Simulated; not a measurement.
# Al16H2CO27: the cost of one run

Program: an electronic-structure code. Level of theory: DFT PBE, scalar-relativistic, plane waves, PAW. These are calculated values, not measurements.

**1. The starting structure**

The structure is triclinic, space group P1 (No. 1). Conventional cell: a = 5.181 Å, b = 9.617 Å, c = 21.050 Å, α = 90.00°, β = 90.00°, γ = 90.00°. O (site symmetry 1) has 3 Al at 1.87 to 1.99 Å as nearest neighbours. Al (site symmetry 1) has 5 O at 1.87 to 1.99 Å as nearest neighbours. Only part of the 46 independent sites is listed.

Structure file:

```xyz
46
Lattice="9.6174 0.0000 0.0000 0.0000 5.1814 0.0000 0.0000 0.0000 21.0500" Properties=species:S:1:pos:R:3 pbc="T T T"
O     7.9492    0.8628    0.3815
O     3.1405    0.8628    0.3815
O     8.8813    3.4536    0.3815
O     4.0726    3.4536    0.3815
Al    4.8087    1.6384    0.7397
Al    0.0000    1.6384    0.7397
Al    7.2131    4.2291    0.7397
Al    2.4044    4.2291    0.7397
O     5.7408    0.1797    1.4581
O     0.9321    0.1797    1.4581
O     6.2810    2.7704    1.4581
O     1.4723    2.7704    1.4581
Al    7.2131    1.3117    2.1765
Al    2.4044    1.3117    2.1765
Al    4.8087    3.9024    2.1765
Al    0.0000    3.9024    2.1765
O     8.8813    2.0872    2.5347
O     4.0726    2.0872    2.5347
O     7.9492    4.6779    2.5347
O     3.1405    4.6779    2.5347
O     6.4649    1.2584    3.8418
O     1.6562    1.2584    3.8418
O     5.5569    3.8491    3.8418
O     0.7482    3.8491    3.8418
Al    4.7799    1.9929    4.2885
Al   -0.0288    1.9929    4.2885
Al    7.2419    4.5836    4.2885
Al    2.4332    4.5836    4.2885
O     8.6745    0.5366    5.0734
O     3.8657    0.5366    5.0734
O     8.1561    3.1273    5.0734
O     3.3473    3.1273    5.0734
Al    7.0654    1.6373    5.5853
Al    2.2567    1.6373    5.5853
Al    4.9564    4.2280    5.5853
Al    0.1477    4.2280    5.5853
O     5.5809    2.5425    5.9972
O     0.7722    2.5425    5.9972
O     6.4409    5.1332    5.9972
O     1.6322    5.1332    5.9972
C     1.2022    0.3419    8.3353
O     1.9093    1.2105    7.7153
O     0.4951   -0.5266    7.7153
O     1.2022    0.3419    9.6753
H     0.6081   -0.3879    9.9105
H     5.5186    2.4485    6.9707
```

**2. Relaxing the atoms: Al16H2CO27 slab, no spin**

The input, input.yaml:

```yaml
crystal:
  lattice:
    - [9.61745, 0.0, 0.0]
    - [0.0, 5.18143, 0.0]
    - [0.0, 0.0, 21.05]
  atoms:
    - { symbol: O, position: [0.826543, 0.166527, 0.018125] }
    - { symbol: O, position: [0.326543, 0.166527, 0.018125] }
    - { symbol: O, position: [0.923457, 0.666527, 0.018125] }
    - { symbol: O, position: [0.423457, 0.666527, 0.018125] }
    - { symbol: Al, position: [0.5, 0.316198, 0.035141] }
    - { symbol: Al, position: [0.0, 0.316198, 0.035141] }
    - { symbol: Al, position: [0.75, 0.816198, 0.035141] }
    - { symbol: Al, position: [0.25, 0.816198, 0.035141] }
    - { symbol: O, position: [0.596914, 0.034672, 0.069268] }
    - { symbol: O, position: [0.096914, 0.034672, 0.069268] }
    - { symbol: O, position: [0.653086, 0.534672, 0.069268] }
    - { symbol: O, position: [0.153086, 0.534672, 0.069268] }
    - { symbol: Al, position: [0.75, 0.253146, 0.103396] }
    - { symbol: Al, position: [0.25, 0.253146, 0.103396] }
    - { symbol: Al, position: [0.5, 0.753146, 0.103396] }
    - { symbol: Al, position: [0.0, 0.753146, 0.103396] }
    - { symbol: O, position: [0.923457, 0.402817, 0.120412] }
    - { symbol: O, position: [0.423457, 0.402817, 0.120412] }
    - { symbol: O, position: [0.826543, 0.902817, 0.120412] }
    - { symbol: O, position: [0.326543, 0.902817, 0.120412] }
    - { symbol: O, position: [0.672208, 0.242862, 0.182506] }
    - { symbol: O, position: [0.172208, 0.242862, 0.182506] }
    - { symbol: O, position: [0.577792, 0.742862, 0.182506] }
    - { symbol: O, position: [0.077792, 0.742862, 0.182506] }
    - { symbol: Al, position: [0.497006, 0.384625, 0.20373] }
    - { symbol: Al, position: [-0.0029942, 0.384625, 0.20373] }
    - { symbol: Al, position: [0.752994, 0.884625, 0.20373] }
    - { symbol: Al, position: [0.252994, 0.884625, 0.20373] }
    - { symbol: O, position: [0.901951, 0.103567, 0.241018] }
    - { symbol: O, position: [0.401951, 0.103567, 0.241018] }
    - { symbol: O, position: [0.848049, 0.603567, 0.241018] }
    - { symbol: O, position: [0.348049, 0.603567, 0.241018] }
    - { symbol: Al, position: [0.734642, 0.315994, 0.265334] }
    - { symbol: Al, position: [0.234642, 0.315994, 0.265334] }
    - { symbol: Al, position: [0.515358, 0.815994, 0.265334] }
    - { symbol: Al, position: [0.015358, 0.815994, 0.265334] }
    - { symbol: O, position: [0.580289, 0.490695, 0.284902] }
    - { symbol: O, position: [0.080289, 0.490695, 0.284902] }
    - { symbol: O, position: [0.669711, 0.990695, 0.284902] }
    - { symbol: O, position: [0.169711, 0.990695, 0.284902] }
    - { symbol: C, position: [0.125, 0.065994, 0.3959753] }
    - { symbol: O, position: [0.1985196, 0.2336295, 0.3665216] }
    - { symbol: O, position: [0.0514804, -0.1016415, 0.3665216] }
    - { symbol: O, position: [0.125, 0.065994, 0.4596333] }
    - { symbol: H, position: [0.0632279, -0.0748555, 0.4708095] }
    - { symbol: H, position: [0.5738144, 0.4725491, 0.3311485] }
scf:
  occupations: { method: fixed }
output:
  forces: true
  write_density: true
  write_potential: true
  elf: true
  volumetric_format: npy
hamiltonian:
  xc: pbe
kpoints:
  mp_grid: { grid: [2, 4, 1] }
relax:
  f_tol: 0.02
  max_steps: 120
  constraints:
    - { sites: [0, 1, 2, 3, 4, 5, 6, 7, 8, 9, 10, 11, 12, 13, 14, 15, 16, 17, 18, 19] }
```

The run is started by

```bash
$ dft run input.yaml --threads 12 --pin off --max-ram 16384MiB --backend cpu --events-out ev --progress --plain --runs-dir out
```

**Question.** How long does this run take on 12 threads of Arm Neoverse N1, shared host, and how much memory does it need?

About 3.3 min, with a peak of 4.6 GiB.
